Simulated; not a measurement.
# Pa: a line through an energy map, part 2 of 2

Aim: follow the energy of Pa (I4/mmm, No. 139; 1 atom in the cell) along one coordinate, lattice constant c, with the other held at lattice constant a (and b) = 3.958 Å.

DFT PBE, scalar-relativistic, plane waves, PAW. Earlier steps stand in the parts before.

## Step 8: Point (3.958 Å, 3.224 Å)

Contents of input.yaml:

```yaml
crystal:
  lattice:
    - [-1.97915, 1.97915, 1.61225]
    - [1.97915, -1.97915, 1.61225]
    - [1.97915, 1.97915, -1.61225]
  atoms:
    - { symbol: Pa, position: [0.0, 0.0, 0.0] }
basis:
  ecutwfc: 420
kpoints:
  mp_grid: { grid: [18, 18, 18] }
hamiltonian:
  xc: pbe
scf:
  occupations: { method: gaussian, width: 0.15 }
output:
  forces: true
  stress: true
  eigenvalues: true
```

Command:

```console
$ dft run input.yaml --threads 2 --pin off --max-ram 5120MiB --backend cpu --events-out ev --progress --plain --runs-dir out
```

Standard output (excerpt; [...] marks lines left out):

```text
Warning: RAYON_NUM_THREADS=2 ignored (pool sized by the plan → 2); use --threads N
band count auto-derived: 16 (N_el = 13.0; filled up to band 7; 11 by the electrons, moments and atoms)
[...]
Pseudopotentials: kind: paw
Pseudopotential: Pa, paw, valence charge 13, recommended cutoff 420 eV (normal), Pa.paw
Functional definition: PBE
[...]
Crystal: 1 atoms, lattice volume = 25.261 Å³
Basis set: ecut = 420 eV, 513 PW (Γ), exchange–correlation on 48×48×48 points (8 copies of the dense FFT grid, shifted against one another)
Bands: 16, of which v1, the nominal top of the filled ones, is band 7 counted from 1 (6 counted from 0)
Symmetry: 16 space group operations
Space group: I4/mmm (ITA 139), of the structure as read, at distance tolerance 2.9e-5 Å
k-points: 480 of 5832
[...]
SCF iter   1: F=—  HF=-13647.814293 eV  |F-HF|=—  |Δ(HF+E_count)|=         —  Δρ=1.08e-2  dr2=8.70e-3  ethr=1.77e-3  ⟨swp⟩=5.5  Hψ=42305  notcnv=0
[...]
SCF iter   6: F=-13647.820749 eV  HF=-13647.820749 eV  |F-HF|=2.91e-11  |Δ(HF+E_count)|=   3.10e-8  Δρ=2.14e-6  dr2=6.56e-10  ethr=4.27e-10  ⟨swp⟩=5.7  Hψ=30453  notcnv=0
[...]
SCF converged after 6 iterations
Free energy (F): -13647.820749 eV
[...]
E sigma→0 (E₀):  -13647.806366 eV
Entropy (-TS):   -0.028766 eV (-28.766 meV/atom)
Fermi energy:    19.797074 eV
[...]
--- Forces (eV/Å), atoms counted from 1 ---
  atom   1  Pa     0.00000000     0.00000000    -0.00000000
[...]
--- Stress (GPa, compression-positive) ---
       -1.554721      -0.000000       0.000000
       -0.000000      -1.554721       0.000000
       -0.000000      -0.000000      -2.170521
  P = ⅓ Tr σ = -1.7600 GPa (-17.600 kbar)
--- Band table (eV; the first three rows and the last of 480) ---
  k-point 0: bands = ["-22.0952", "3.1658", "3.1658", "3.6681", "15.1776", "19.4559", "19.4559", "19.6000", "20.4367", "21.5982", "21.5982", "22.4231", "22.5703", "22.6051", "23.0936", "23.0936"]
[...]
```

It took 3.6 s on 2 threads of Arm Neoverse V2, shared host; peak memory 0.45 GiB.

On the map this point reads 2.7 meV/atom.

## Step 9: The run at (3.958 Å, 3.256 Å)

input.yaml, as its differences from that of step 8:

```diff
@@ -2,5 +2,5 @@
   lattice:
-    - [-1.97915, 1.97915, 1.61225]
-    - [1.97915, -1.97915, 1.61225]
-    - [1.97915, 1.97915, -1.61225]
+    - [-1.97915, 1.97915, 1.6282]
+    - [1.97915, -1.97915, 1.6282]
+    - [1.97915, 1.97915, -1.6282]
   atoms:
```

Command:

```console
$ dft run input.yaml --threads 2 --pin off --max-ram 5120MiB --backend cpu --events-out ev --progress --plain --runs-dir out
```

Standard output (excerpt; [...] marks lines left out):

```text
Warning: RAYON_NUM_THREADS=2 ignored (pool sized by the plan → 2); use --threads N
band count auto-derived: 16 (N_el = 13.0; filled up to band 7; 11 by the electrons, moments and atoms)
[...]
[... 3 set-up lines as earlier in the session ...]
[...]
Crystal: 1 atoms, lattice volume = 25.511 Å³
Basis set: ecut = 420 eV, 529 PW (Γ), exchange–correlation on 48×48×48 points (8 copies of the dense FFT grid, shifted against one another)
Bands: 16, of which v1, the nominal top of the filled ones, is band 7 counted from 1 (6 counted from 0)
[... 2 set-up lines as earlier in the session ...]
k-points: 480 of 5832
[...]
SCF iter   1: F=—  HF=-13647.808982 eV  |F-HF|=—  |Δ(HF+E_count)|=         —  Δρ=1.06e-2  dr2=7.62e-3  ethr=1.77e-3  ⟨swp⟩=5.5  Hψ=42260  notcnv=0
[...]
SCF iter   6: F=-13647.815801 eV  HF=-13647.815801 eV  |F-HF|=1.84e-10  |Δ(HF+E_count)|=   2.25e-8  Δρ=2.88e-6  dr2=1.08e-9  ethr=6.39e-10  ⟨swp⟩=5.7  Hψ=30280  notcnv=0
[...]
SCF converged after 6 iterations
Free energy (F): -13647.815801 eV
[...]
E sigma→0 (E₀):  -13647.801429 eV
Entropy (-TS):   -0.028744 eV (-28.744 meV/atom)
Fermi energy:    19.594819 eV
[...]
--- Forces (eV/Å), atoms counted from 1 ---
  atom   1  Pa     0.00000000     0.00000000     0.00000000
[...]
--- Stress (GPa, compression-positive) ---
       -1.868806       0.000000       0.000000
        0.000000      -1.868806       0.000000
        0.000000       0.000000      -4.150000
  P = ⅓ Tr σ = -2.6292 GPa (-26.292 kbar)
--- Band table (eV; the first three rows and the last of 480) ---
  k-point 0: bands = ["-22.3007", "2.9264", "2.9264", "3.3753", "14.9532", "19.2687", "19.2687", "19.4789", "20.1867", "21.3823", "21.3823", "22.2994", "22.3250", "22.3603", "22.7535", "22.7535"]
[...]
```

Wall time 3.7 s (2 threads of Arm Neoverse V2, shared host); peak memory 0.45 GiB.

On the map this point reads 7.6 meV/atom.

## Step 10: Grid point (3.958 Å, 3.288 Å)

input.yaml, as its differences from that of step 9:

```diff
@@ -2,5 +2,5 @@
   lattice:
-    - [-1.97915, 1.97915, 1.6282]
-    - [1.97915, -1.97915, 1.6282]
-    - [1.97915, 1.97915, -1.6282]
+    - [-1.97915, 1.97915, 1.64415]
+    - [1.97915, -1.97915, 1.64415]
+    - [1.97915, 1.97915, -1.64415]
   atoms:
```

Command:

```console
$ dft run input.yaml --threads 2 --pin off --max-ram 5120MiB --backend cpu --events-out ev --progress --plain --runs-dir out
```

Standard output:

```text
[... 29 lines left out ...]
SCF 1 converged in 6 iterations: F = -13647.807884 eV  dr2 = 8.11e-9
SCF converged after 6 iterations
Free energy (F): -13647.807884 eV
Harris-Foulkes:  -13647.807884 eV  (|F-HF|=3.91e-9)
Internal energy: -13647.779157 eV  (E = F + TS)
E sigma→0 (E₀):  -13647.793521 eV
Entropy (-TS):   -0.028728 eV (-28.728 meV/atom)
Fermi energy:    19.395877 eV
--- Per-component energies (eV) ---
  E_band       = 53.477984
  E_kinetic    = 250.341313
  E_local      = -300.259968  (includes V_loc(G=0)·N_el)
  E_nonlocal   = 189.817412
  E_hartree    = 96.846726
  E_xc         = -236.016566
  E_vxc        = -179.718898  (∫ρ·V_xc dr)
  E_paw        = -12460.108474  (= ΣΔE_a)
  E_vpaw       = -100.394963  (= ΣTr[D̂ρ^β])
  E_aug_tail   = 0.000004  (compensation charges beyond the density's cutoff)
  E_ewald      = -1188.399603
  E_smearing   = -0.028728  (= −TS)
  E_closure    = 0.000000  (closes the sum)
  Σ components = -13647.807884   (vs F -13647.807884, Δ=0.00e0)
--- Forces (eV/Å), atoms counted from 1 ---
  atom   1  Pa     0.00000000     0.00000000    -0.00000000
  max |Σ_I F_I| component: 9.86e-32 eV/Å
--- Stress (GPa, compression-positive) ---
       -2.185028       0.000000       0.000000
        0.000000      -2.185028       0.000000
       -0.000000       0.000000      -5.975667
  P = ⅓ Tr σ = -3.4486 GPa (-34.486 kbar)
--- Band table (eV; the first three rows and the last of 480) ---
  k-point 0: bands = ["-22.5035", "2.6902", "2.6902", "3.0909", "14.7341", "19.0849", "19.0849", "19.3602", "19.9422", "21.1700", "21.1700", "22.0340", "22.1201", "22.2287", "22.4237", "22.4237"]
  k-point 1: bands = ["-22.4929", "2.5510", "2.6965", "3.0659", "14.9078", "18.9488", "19.0811", "19.5290", "19.9513", "21.1649", "21.1723", "21.7206", "22.0660", "22.2428", "22.3879", "22.9255"]
  k-point 2: bands = ["-22.4621", "2.1705", "2.7148", "2.9945", "15.3624", "18.7987", "19.0703", "19.7857", "19.9785", "21.1543", "21.2112", "21.3427", "22.0636", "22.2766", "22.2855", "23.7026"]
  k-point 479: bands = ["-21.8201", "0.1022", "0.1022", "1.4994", "15.5796", "16.1974", "19.8719", "20.4435", "20.4435", "20.6999", "21.5455", "21.5455", "21.6723", "29.0645", "29.0645", "29.8857"]
```

Wall time 3.6 s (2 threads of Arm Neoverse V2, shared host); peak memory 0.45 GiB.

That is 15.6 meV/atom from the zero.

## Step 11: Grid point (3.958 Å, 3.320 Å)

input.yaml, as its differences from that of step 10:

```diff
@@ -2,5 +2,5 @@
   lattice:
-    - [-1.97915, 1.97915, 1.64415]
-    - [1.97915, -1.97915, 1.64415]
-    - [1.97915, 1.97915, -1.64415]
+    - [-1.97915, 1.97915, 1.66015]
+    - [1.97915, -1.97915, 1.66015]
+    - [1.97915, 1.97915, -1.66015]
   atoms:
```

Command:

```console
$ dft run input.yaml --threads 2 --pin off --max-ram 5120MiB --backend cpu --events-out ev --progress --plain --runs-dir out
```

Standard output (excerpt; [...] marks lines left out):

```text
Warning: RAYON_NUM_THREADS=2 ignored (pool sized by the plan → 2); use --threads N
band count auto-derived: 16 (N_el = 13.0; filled up to band 7; 11 by the electrons, moments and atoms)
[...]
[... 3 set-up lines as earlier in the session ...]
[...]
Crystal: 1 atoms, lattice volume = 26.011 Å³
Basis set: ecut = 420 eV, 529 PW (Γ), exchange–correlation on 48×48×48 points (8 copies of the dense FFT grid, shifted against one another)
Bands: 16, of which v1, the nominal top of the filled ones, is band 7 counted from 1 (6 counted from 0)
[... 1 set-up line as earlier in the session ...]
Space group: I4/mmm (ITA 139), of the structure as read, at distance tolerance 3.0e-5 Å
k-points: 480 of 5832
[...]
SCF iter   1: F=—  HF=-13647.789990 eV  |F-HF|=—  |Δ(HF+E_count)|=         —  Δρ=1.04e-2  dr2=6.53e-3  ethr=1.77e-3  ⟨swp⟩=5.5  Hψ=42143  notcnv=0
[...]
SCF iter   6: F=-13647.797195 eV  HF=-13647.797195 eV  |F-HF|=6.55e-10  |Δ(HF+E_count)|=   1.25e-7  Δρ=2.18e-6  dr2=1.25e-9  ethr=7.69e-10  ⟨swp⟩=6.5  Hψ=31062  notcnv=0
[...]
SCF converged after 6 iterations
Free energy (F): -13647.797195 eV
[...]
E sigma→0 (E₀):  -13647.782822 eV
Entropy (-TS):   -0.028746 eV (-28.746 meV/atom)
Fermi energy:    19.199216 eV
[...]
--- Forces (eV/Å), atoms counted from 1 ---
  atom   1  Pa     0.00000000     0.00000000     0.00000000
[...]
--- Stress (GPa, compression-positive) ---
       -2.500581       0.000000       0.000000
        0.000000      -2.500581       0.000000
        0.000000       0.000000      -7.663436
  P = ⅓ Tr σ = -4.2215 GPa (-42.215 kbar)
--- Band table (eV; the first three rows and the last of 480) ---
  k-point 0: bands = ["-22.7046", "2.4565", "2.4565", "2.8133", "14.5195", "18.9037", "18.9037", "19.2434", "19.7023", "20.9604", "20.9604", "21.7727", "21.8832", "22.1027", "22.1027", "22.1335"]
[...]
```

Run time: 3.9 s. Hardware: 2 threads of Arm Neoverse V2, shared host; peak memory 0.45 GiB.

That is 26.3 meV/atom from the zero.

## Step 12: Grid point (3.958 Å, 3.352 Å)

input.yaml, as its differences from that of step 11:

```diff
@@ -2,5 +2,5 @@
   lattice:
-    - [-1.97915, 1.97915, 1.66015]
-    - [1.97915, -1.97915, 1.66015]
-    - [1.97915, 1.97915, -1.66015]
+    - [-1.97915, 1.97915, 1.6761]
+    - [1.97915, -1.97915, 1.6761]
+    - [1.97915, 1.97915, -1.6761]
   atoms:
```

Command:

```console
$ dft run input.yaml --threads 2 --pin off --max-ram 5120MiB --backend cpu --events-out ev --progress --plain --runs-dir out
```

Standard output (excerpt; [...] marks lines left out):

```text
[...]
SCF converged after 6 iterations
Free energy (F): -13647.784017 eV
[...]
E sigma→0 (E₀):  -13647.769601 eV
Entropy (-TS):   -0.028832 eV (-28.832 meV/atom)
Fermi energy:    19.005710 eV
[...]
--- Forces (eV/Å), atoms counted from 1 ---
  atom   1  Pa     0.00000000     0.00000000    -0.00000000
[...]
--- Stress (GPa, compression-positive) ---
       -2.811942       0.000000       0.000000
        0.000000      -2.811942       0.000000
        0.000000      -0.000000      -9.208628
  P = ⅓ Tr σ = -4.9442 GPa (-49.442 kbar)
--- Band table (eV; the first three rows and the last of 480) ---
  k-point 0: bands = ["-22.9027", "2.2267", "2.2267", "2.5440", "14.3106", "18.7261", "18.7261", "19.1292", "19.4681", "20.7545", "20.7545", "21.5167", "21.6507", "21.7922", "21.7922", "22.0398"]
[...]
```

It took 3.8 s on 2 threads of Arm Neoverse V2, shared host; peak memory 0.46 GiB.

Energy on the map's scale: 39.4 meV/atom.

## Step 13: Results

What follows sums up all 2 parts.

| lattice constant c (Å) | step | energy (meV/atom) | slope (meV/atom per Å) | pressure (GPa) |
| --- | --- | --- | --- | --- |
| 3.033 | 3 | 48.3 | −620 | 4.7 |
| 3.065 | – | 30.7 | −481 | 3.4 |
| 3.097 | 4 | 17.4 | −354 | 2.3 |
| 3.129 | 5 | 8.1 | −230 | 1.2 |
| 3.161 | 6 | 2.7 | −111 | 0.2 |
| 3.193 | 7 | 1.0 | 1 | −0.8 |
| 3.224 | 8 | 2.7 | 106 | −1.8 |
| 3.256 | 9 | 7.6 | 203 | −2.6 |
| 3.288 | 10 | 15.6 | 292 | −3.4 |
| 3.320 | 11 | 26.3 | 375 | −4.2 |
| 3.352 | 12 | 39.4 | 450 | −4.9 |

Energies count from the relaxed crystal. Rows without a step come from runs not printed here or follow by symmetry. Slopes come from the forces (and the stress, where the cell changes), not from differences of energies.

What this shows: Along the line the energy is lowest at 3.193 Å, 1.0 meV/atom from the zero. Energies and slopes round the minimum, fitted together, put the minimum at 3.1922 Å, with a curvature of about 3400 meV/atom per Å². The highest point computed, at 3.033 Å, lies 47.4 meV/atom above the lowest. This is one cut through a surface in two coordinates; the map's lowest point lies off it. Spin-orbit coupling is left out for Pa.
